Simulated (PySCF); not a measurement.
# FeF₆ (-2): ligand-field states, part 2 of 3

PySCF 2.14.0. Atoms count from 0.

### Step 5. Ligand-field states: state-averaged CASSCF (bond length × 0.98) in water

The job: settings as JSON, then the geometry in Å.

```
{"job": {"kind": "lf", "basis": {"metal": "x2c-TZVPall", "ligand": "x2c-SVPall"}, "nevpt": true, "solvent": "water", "reuse": true}, "charge": -2, "metal": "Fe", "open_shell": "d4"}
Fe     0.000000     0.000000     0.000000
F      0.000000     0.000000     1.847300
F      0.000000     0.000000    -1.847300
F      1.847300     0.000000     0.000000
F     -1.847300     0.000000     0.000000
F      0.000000     1.847300     0.000000
F     -0.000000    -1.847300     0.000000
```

Method: state-averaged CASSCF of the metal d shell, SC-NEVPT2 on the averaged canonical orbitals, state-interaction spin-orbit coupling.

Log:

```text
basis functions 132, electrons 82, active (4e, 5o)
start from the orbitals of the previous structure
stage 1: DIIS on the effective Fock matrix, level shift 0.30
cycle   1  E = -1867.5483714793  dE = -1.868e+03  max|g| = 1.875e+00
cycle   2  E = -1868.0757520333  dE = -5.274e-01  max|g| = 2.008e-01
cycle   3  E = -1868.0074335245  dE =  6.832e-02  max|g| = 2.700e-01
cycle   4  E = -1867.8699409421  dE =  1.375e-01  max|g| = 5.822e-01
cycle   5  E = -1866.8202342201  dE =  1.050e+00  max|g| = 1.457e+00
cycle   6  E = -1865.4809678681  dE =  1.339e+00  max|g| = 1.475e+00
cycle   7  E = -1865.0892588367  dE =  3.917e-01  max|g| = 1.827e+00
cycle   8  E = -1865.7347179581  dE = -6.455e-01  max|g| = 1.537e+00
cycle   9  E = -1866.1417704611  dE = -4.071e-01  max|g| = 1.301e+00
cycle  10  E = -1866.3415330489  dE = -1.998e-01  max|g| = 1.185e+00
cycle  11  E = -1866.5429343128  dE = -2.014e-01  max|g| = 1.106e+00
cycle  12  E = -1866.6261571336  dE = -8.322e-02  max|g| = 1.060e+00
cycle  13  E = -1866.6701698634  dE = -4.401e-02  max|g| = 1.034e+00
cycle  14  E = -1866.4755376495  dE =  1.946e-01  max|g| = 1.130e+00
cycle  15  E = -1864.4720034447  dE =  2.004e+00  max|g| = 2.013e+00
stage 2: quasi-Newton rotations from the point of smallest gradient
cycle  17  E = -1868.0925146514  dE = -1.676e-02  max|g| = 4.929e-02
cycle  19  E = -1868.0940744685  dE = -1.560e-03  max|g| = 1.947e-02
cycle  20  E = -1868.0944376948  dE = -3.632e-04  max|g| = 2.142e-03
cycle  21  E = -1868.0944438248  dE = -6.130e-06  max|g| = 4.805e-04
cycle  22  E = -1868.0944444097  dE = -5.849e-07  max|g| = 2.051e-04
cycle  23  E = -1868.0944444670  dE = -5.728e-08  max|g| = 3.873e-05
cycle  24  E = -1868.0944444725  dE = -5.567e-09  max|g| = 1.373e-05
cycle  25  E = -1868.0944444732  dE = -6.894e-10  max|g| = 3.879e-06
converged average energy = -1868.0944444732

 mult deg   label        CASSCF/cm-1   NEVPT2/cm-1
   3   3   3T1g                0.0           0.0
   5   2   5Eg             -9027.8        1371.6
   1   3   1T2g            12384.6       12167.7
   1   2   1Eg             13917.6       14744.9
   3   2   3Eg             12555.5       22283.4
   1   1   1A1g            21217.9       23739.3
   3   3   3T1g            15603.2       24875.5
   3   3   3T2g            16578.1       25852.8
   3   1   3A1g            18732.6       27107.7
   3   1   3A2g            18888.4       28045.8
   3   2   3Eg             21915.1       29793.4
   5   3   5T2g            11118.9       30068.3
   1   3   1T2g            25183.4       34146.3
   1   1   1A2g            25094.4       34822.4
   1   3   1T1g            27729.8       36593.3
   1   2   1Eg             31419.9       38084.5
   3   3   3T1g            30045.7       42418.8
   3   3   3T2g            31476.3       46162.8
   3   3   3T2g            37722.6       47249.3
   3   3   3T1g            32005.4       48262.6
   1   1   1A1g            50500.2       53457.0
   3   3   3T2g            39458.1       53641.2
   1   3   1T1g            46305.0       53712.2
   3   2   3Eg             40238.3       54833.8
   1   3   1T2g            46904.6       55251.0
   1   1   1A1g            44492.9       56374.7
   1   2   1Eg             43754.7       58288.9
   1   3   1T2g            41830.6       58487.5
   3   3   3T1g            45727.5       61512.2
   1   3   1T2g            54622.4       66195.5
   3   3   3T1g            58067.4       67267.4
   1   1   1A2g            56486.0       68254.4
   1   3   1T1g            56703.0       70700.6
   3   1   3A2g            66888.9       76095.2
   3   3   3T1g            67359.6       77353.1
   1   2   1Eg             70487.3       79002.3
   1   3   1T1g            69666.3       82937.9
   3   3   3T2g            71438.4       85181.1
   1   3   1T2g            81389.4       89998.9
   1   3   1T2g            90952.7       96062.3
   1   2   1Eg             96142.5       97731.6
   1   1   1A1g            83590.7      102228.3
   1   1   1A1g           120277.5      117881.2

spin-orbit levels / cm-1
      0.00  x1  3T1g 0.91 5Eg 0.09
    252.91  x3  3T1g 0.92 5Eg 0.08
    662.67  x2  3T1g 0.91 5Eg 0.09
    715.13  x3  3T1g 0.95 5Eg 0.05
   1978.28  x1  5Eg 1.00
   2043.35  x3  5Eg 0.95 3T1g 0.05
   2103.32  x2  5Eg 0.91 3T1g 0.09
   2125.32  x3  5Eg 0.92 3T1g 0.08
   2151.60  x1  5Eg 0.91 3T1g 0.09
  12753.16  x3  1T2g 1.00
  15327.69  x2  1Eg 1.00
  22876.75  x3  3Eg 1.00
  22894.45  x3  3Eg 1.00
  24200.69  x1  1A1g 0.83 3T1g 0.17
  25129.04  x1  3T1g 0.82 1A1g 0.17
  25207.93  x3  3T1g 0.99
  25697.83  x2  3T1g 0.98
  25702.49  x3  3T1g 0.99
  26279.22  x3  3T2g 0.99
  26297.57  x2  3T2g 0.97
  26573.61  x3  3T2g 0.99
  26733.98  x1  3T2g 1.00
  27708.75  x3  3A1g 1.00
  28526.93  x3  3A2g 0.94 5T2g 0.05
  30138.35  x3  3Eg 0.55 5T2g 0.44
  30193.43  x3  3Eg 0.59 5T2g 0.40
```

It took 9.6 s on 1 thread of Arm Neoverse V1, shared host; peak memory 0.34 GiB.

Warnings kept with the result: strongly covalent, metal-shell active space is small for this complex.

In short:

| quantity | value |
| --- | --- |
| spin-orbit constant ζ | 437 cm⁻¹ |

Powder susceptibility:

| T (K) | χT (cm³ K/mol) | μ(eff) |
| --- | --- | --- |
| 2 | 0.026 | 0.46 |
| 20 | 0.260 | 1.44 |
| 100 | 1.200 | 3.10 |
| 300 | 1.747 | 3.74 |

### Step 6. Ligand-field states: state-averaged CASSCF (bond length × 1.02) in water

The job: settings as JSON, then the geometry in Å.

```
{"job": {"kind": "lf", "basis": {"metal": "x2c-TZVPall", "ligand": "x2c-SVPall"}, "nevpt": true, "solvent": "water", "reuse": true}, "charge": -2, "metal": "Fe", "open_shell": "d4"}
Fe     0.000000     0.000000     0.000000
F      0.000000     0.000000     1.922700
F      0.000000     0.000000    -1.922700
F      1.922700     0.000000     0.000000
F     -1.922700     0.000000     0.000000
F      0.000000     1.922700     0.000000
F     -0.000000    -1.922700     0.000000
```

With the program's defaults for keys left out, this is: state-averaged CASSCF of the metal d shell, SC-NEVPT2 on the averaged canonical orbitals, state-interaction spin-orbit coupling.

Log:

```text
basis functions 132, electrons 82, active (4e, 5o)
start from the orbitals of the previous structure
stage 1: DIIS on the effective Fock matrix, level shift 0.30
cycle   1  E = -1867.4425400914  dE = -1.867e+03  max|g| = 2.086e+00
cycle   2  E = -1868.0431478356  dE = -6.006e-01  max|g| = 2.034e-01
cycle   3  E = -1867.0751486780  dE =  9.680e-01  max|g| = 1.079e+00
cycle   4  E = -1866.3309675236  dE =  7.442e-01  max|g| = 1.345e+00
cycle   5  E = -1863.0959034383  dE =  3.235e+00  max|g| = 2.569e+00
cycle   6  E = -1861.0906575744  dE =  2.005e+00  max|g| = 2.735e+00
cycle   7  E = -1860.4300929002  dE =  6.606e-01  max|g| = 2.818e+00
cycle   8  E = -1864.5746177155  dE = -4.145e+00  max|g| = 1.926e+00
cycle   9  E = -1865.2057523949  dE = -6.311e-01  max|g| = 1.804e+00
cycle  10  E = -1864.7902496697  dE =  4.155e-01  max|g| = 2.005e+00
cycle  11  E = -1864.3498794578  dE =  4.404e-01  max|g| = 2.091e+00
cycle  12  E = -1864.2907389989  dE =  5.914e-02  max|g| = 2.402e+00
cycle  13  E = -1864.2202212543  dE =  7.052e-02  max|g| = 2.436e+00
cycle  14  E = -1863.9989720320  dE =  2.212e-01  max|g| = 2.526e+00
cycle  15  E = -1867.5409722750  dE = -3.542e+00  max|g| = 6.657e-01
stage 2: quasi-Newton rotations from the point of smallest gradient
cycle  17  E = -1868.0647376548  dE = -2.159e-02  max|g| = 7.887e-02
cycle  18  E = -1868.0663861729  dE = -1.649e-03  max|g| = 8.921e-02
cycle  19  E = -1868.0700603801  dE = -3.674e-03  max|g| = 2.745e-03
cycle  20  E = -1868.0700758124  dE = -1.543e-05  max|g| = 7.257e-04
cycle  21  E = -1868.0700767510  dE = -9.387e-07  max|g| = 2.462e-04
cycle  22  E = -1868.0700767918  dE = -4.075e-08  max|g| = 6.571e-05
cycle  23  E = -1868.0700767966  dE = -4.769e-09  max|g| = 9.246e-06
converged average energy = -1868.0700767966

 mult deg   label        CASSCF/cm-1   NEVPT2/cm-1
   3   3   3T1g                0.0           0.0
   5   2   5Eg            -11935.5         177.1
   1   3   1T2g            12320.6       12346.3
   1   2   1Eg             13627.6       15246.8
   3   2   3Eg              9551.5       21006.3
   1   1   1A1g            19819.3       23901.9
   3   3   3T1g            13005.5       23963.6
   3   3   3T2g            13915.1       25025.8
   3   1   3A1g            16059.8       26167.9
   3   1   3A2g            16013.7       27114.6
   5   3   5T2g             6272.8       28106.1
   3   2   3Eg             18975.0       28893.8
   1   3   1T2g            22409.7       33112.4
   1   1   1A2g            22224.3       33821.6
   1   3   1T1g            24838.4       35671.3
   1   2   1Eg             28868.2       36750.6
   3   3   3T1g            26191.9       41349.9
   3   3   3T2g            26847.3       45050.1
   3   3   3T1g            26824.2       45744.1
   3   3   3T2g            33294.0       47831.7
   3   3   3T2g            34935.1       48257.2
   1   1   1A1g            48302.4       51425.3
   3   2   3Eg             35589.8       52683.0
   1   3   1T1g            42802.3       52851.1
   1   3   1T2g            43096.9       54374.4
   1   1   1A1g            39974.9       55445.8
   1   2   1Eg             38786.6       55741.4
   1   3   1T2g            36712.1       56007.2
   3   3   3T1g            40423.5       59986.4
   1   3   1T2g            49825.1       63074.1
   3   3   3T1g            53296.0       63294.7
   1   1   1A2g            51474.1       65639.8
   1   3   1T1g            51242.0       68542.2
   3   3   3T1g            61572.1       73205.9
   3   1   3A2g            62538.7       74141.9
   1   2   1Eg             65609.1       76143.5
   1   3   1T1g            64147.2       77999.2
   3   3   3T2g            65244.1       80606.2
   1   3   1T2g            75451.9       86652.1
   1   3   1T2g            85664.6       91088.7
   1   2   1Eg             90899.2       94451.5
   1   1   1A1g            76696.5       96934.7
   1   1   1A1g           114809.5      112859.4

spin-orbit levels / cm-1
      0.00  x1  3T1g 0.71 5Eg 0.29
    226.48  x3  3T1g 0.66 5Eg 0.34
    542.13  x2  5Eg 0.50 3T1g 0.50
    657.15  x3  3T1g 0.51 5Eg 0.49
    952.41  x1  5Eg 1.00
   1232.53  x3  5Eg 0.51 3T1g 0.49
   1304.32  x3  5Eg 0.66 3T1g 0.34
   1315.07  x1  5Eg 0.71 3T1g 0.29
   1355.87  x2  3T1g 0.50 5Eg 0.50
  13097.58  x3  1T2g 0.99
  15994.57  x2  1Eg 1.00
  21768.95  x3  3Eg 1.00
  21786.78  x3  3Eg 1.00
  24013.68  x1  3T1g 0.78 1A1g 0.21
  24442.86  x3  3T1g 0.98
  24863.41  x1  1A1g 0.79 3T1g 0.21
  24962.85  x2  3T1g 0.97
  24967.28  x3  3T1g 0.99
  25609.95  x3  3T2g 0.98
  25632.42  x2  3T2g 0.96
  25903.24  x3  3T2g 0.98
  26063.25  x1  3T2g 1.00
  26936.02  x3  3A1g 1.00
  27679.10  x3  3A2g 0.88 5T2g 0.12
  28600.31  x3  5T2g 0.93 3Eg 0.06
  28638.30  x3  5T2g 0.95 3Eg 0.04
```

Wall time 9.3 s (1 thread of Arm Neoverse V1, shared host); peak memory 0.33 GiB.

Warnings kept with the result: strongly covalent, metal-shell active space is small for this complex.

Key values:

| quantity | value |
| --- | --- |
| spin-orbit constant ζ | 435 cm⁻¹ |

Powder susceptibility:

| T (K) | χT (cm³ K/mol) | μ(eff) |
| --- | --- | --- |
| 2 | 0.031 | 0.50 |
| 20 | 0.310 | 1.57 |
| 100 | 1.395 | 3.34 |
| 300 | 2.030 | 4.03 |

### Step 7. Ligand-field states: state-averaged CASSCF (bond length × 1.05) in water

The job: settings as JSON, then the geometry in Å.

```
{"job": {"kind": "lf", "basis": {"metal": "x2c-TZVPall", "ligand": "x2c-SVPall"}, "nevpt": true, "solvent": "water", "reuse": true}, "charge": -2, "metal": "Fe", "open_shell": "d4"}
Fe     0.000000     0.000000     0.000000
F      0.000000     0.000000     1.979300
F      0.000000     0.000000    -1.979300
F      1.979300     0.000000     0.000000
F     -1.979300     0.000000     0.000000
F      0.000000     1.979300     0.000000
F     -0.000000    -1.979300     0.000000
```

Method: state-averaged CASSCF of the metal d shell, SC-NEVPT2 on the averaged canonical orbitals, state-interaction spin-orbit coupling.

Log:

```text
basis functions 132, electrons 82, active (4e, 5o)
start from the orbitals of the previous structure
stage 1: DIIS on the effective Fock matrix, level shift 0.30
cycle   1  E = -1867.7982904743  dE = -1.868e+03  max|g| = 9.880e-01
cycle   2  E = -1868.0209764003  dE = -2.227e-01  max|g| = 1.166e-01
cycle   3  E = -1867.7296778720  dE =  2.913e-01  max|g| = 4.667e-01
cycle   4  E = -1866.4780815710  dE =  1.252e+00  max|g| = 1.242e+00
cycle   5  E = -1863.0967485968  dE =  3.381e+00  max|g| = 2.621e+00
cycle   6  E = -1861.3725905571  dE =  1.724e+00  max|g| = 2.915e+00
cycle   7  E = -1860.8079503122  dE =  5.646e-01  max|g| = 3.034e+00
cycle   8  E = -1860.5683304889  dE =  2.396e-01  max|g| = 2.871e+00
cycle   9  E = -1860.3996184388  dE =  1.687e-01  max|g| = 3.194e+00
cycle  10  E = -1859.1836933721  dE =  1.216e+00  max|g| = 3.604e+00
cycle  11  E = -1858.5875001630  dE =  5.962e-01  max|g| = 3.722e+00
cycle  12  E = -1858.8215233372  dE = -2.340e-01  max|g| = 3.391e+00
cycle  13  E = -1859.2455315176  dE = -4.240e-01  max|g| = 3.253e+00
cycle  14  E = -1862.5208452474  dE = -3.275e+00  max|g| = 2.871e+00
cycle  15  E = -1865.1675897970  dE = -2.647e+00  max|g| = 1.872e+00
stage 2: quasi-Newton rotations from the point of smallest gradient
cycle  17  E = -1868.0293287280  dE = -8.352e-03  max|g| = 1.060e-01
cycle  18  E = -1868.0365367160  dE = -7.208e-03  max|g| = 4.537e-02
cycle  19  E = -1868.0374267217  dE = -8.900e-04  max|g| = 2.990e-03
cycle  20  E = -1868.0374483518  dE = -2.163e-05  max|g| = 8.728e-04
cycle  21  E = -1868.0374511696  dE = -2.818e-06  max|g| = 5.166e-04
cycle  22  E = -1868.0374516319  dE = -4.623e-07  max|g| = 1.178e-04
cycle  23  E = -1868.0374516838  dE = -5.188e-08  max|g| = 4.311e-05
cycle  24  E = -1868.0374516869  dE = -3.100e-09  max|g| = 9.804e-06
converged average energy = -1868.0374516869

 mult deg   label        CASSCF/cm-1   NEVPT2/cm-1
   3   3   3T1g                0.0           0.0
   5   2   5Eg            -13881.0           0.1
   1   3   1T2g            12261.3       12553.7
   1   2   1Eg             13342.4       15865.0
   3   2   3Eg              7458.6       20697.2
   3   3   3T1g            11284.6       23963.8
   1   1   1A1g            18761.7       24394.9
   3   3   3T2g            12134.5       25132.6
   3   1   3A1g            14257.1       26160.4
   3   1   3A2g            14088.9       27160.9
   5   3   5T2g             3277.3       28019.8
   3   2   3Eg             16954.6       28936.4
   1   3   1T2g            20519.2       32985.6
   1   1   1A2g            20257.4       33757.5
   1   3   1T1g            22866.0       35683.2
   1   2   1Eg             27190.4       36243.1
   3   3   3T1g            23698.9       42900.6
   3   3   3T1g            23478.7       43649.1
   3   3   3T2g            23785.3       44962.2
   3   3   3T2g            32493.1       46574.6
   3   3   3T2g            30013.3       48279.1
   1   1   1A1g            47004.1       50986.0
   3   2   3Eg             32664.2       52329.9
   1   3   1T1g            40394.0       52893.3
   1   3   1T2g            40470.6       54479.2
   1   2   1Eg             35641.2       54981.5
   1   1   1A1g            36995.5       55304.4
   1   3   1T2g            33407.0       55327.6
   3   3   3T1g            37102.3       59835.0
   3   3   3T1g            50297.1       61634.7
   1   3   1T2g            46796.9       61764.2
   1   1   1A2g            48228.2       64819.7
   1   3   1T1g            47786.8       67920.9
   3   3   3T1g            57928.9       71477.0
   3   1   3A2g            59790.4       73875.4
   1   2   1Eg             62429.8       75018.8
   1   3   1T1g            60845.6       75941.2
   3   3   3T2g            61529.3       78642.5
   1   3   1T2g            71624.0       84789.9
   1   3   1T2g            82338.6       88757.1
   1   2   1Eg             87387.5       92914.3
   1   1   1A1g            73094.0       94421.9
   1   1   1A1g           111280.3      110012.6

spin-orbit levels / cm-1
      0.00  x1  3T1g 0.65 5Eg 0.35
    207.00  x3  3T1g 0.58 5Eg 0.42
    478.79  x2  5Eg 0.61 3T1g 0.39
    589.91  x3  5Eg 0.63 3T1g 0.36
    807.50  x1  5Eg 1.00
   1176.82  x3  3T1g 0.63 5Eg 0.37
   1221.25  x3  5Eg 0.58 3T1g 0.42
   1223.69  x1  5Eg 0.65 3T1g 0.35
   1296.82  x2  3T1g 0.61 5Eg 0.39
  13337.49  x3  1T2g 0.99
  16644.15  x2  1Eg 1.00
  21492.71  x3  3Eg 1.00
  21510.20  x3  3Eg 1.00
  24094.01  x1  3T1g 0.90 1A1g 0.09
  24464.27  x3  3T1g 0.98
  25005.70  x2  3T1g 0.98
  25010.61  x3  3T1g 0.99
  25317.97  x1  1A1g 0.91 3T1g 0.09
  25751.24  x3  3T2g 0.98
  25774.38  x2  3T2g 0.96
  26037.23  x3  3T2g 0.98
  26192.12  x1  3T2g 1.00
  26959.36  x3  3A1g 1.00
  27739.24  x3  3A2g 0.86 5T2g 0.14
  28557.23  x3  5T2g 0.94 3Eg 0.05
  28591.53  x3  5T2g 0.96 3Eg 0.03
```

Wall time 9.5 s (1 thread of Arm Neoverse V1, shared host); peak memory 0.33 GiB.

Warnings kept with the result: strongly covalent, metal-shell active space is small for this complex.

From this job:

| quantity | value |
| --- | --- |
| spin-orbit constant ζ | 432 cm⁻¹ |

Powder susceptibility:

| T (K) | χT (cm³ K/mol) | μ(eff) |
| --- | --- | --- |
| 2 | 0.035 | 0.53 |
| 20 | 0.349 | 1.67 |
| 100 | 1.526 | 3.49 |
| 300 | 2.157 | 4.15 |

[end of part 2 of 3]
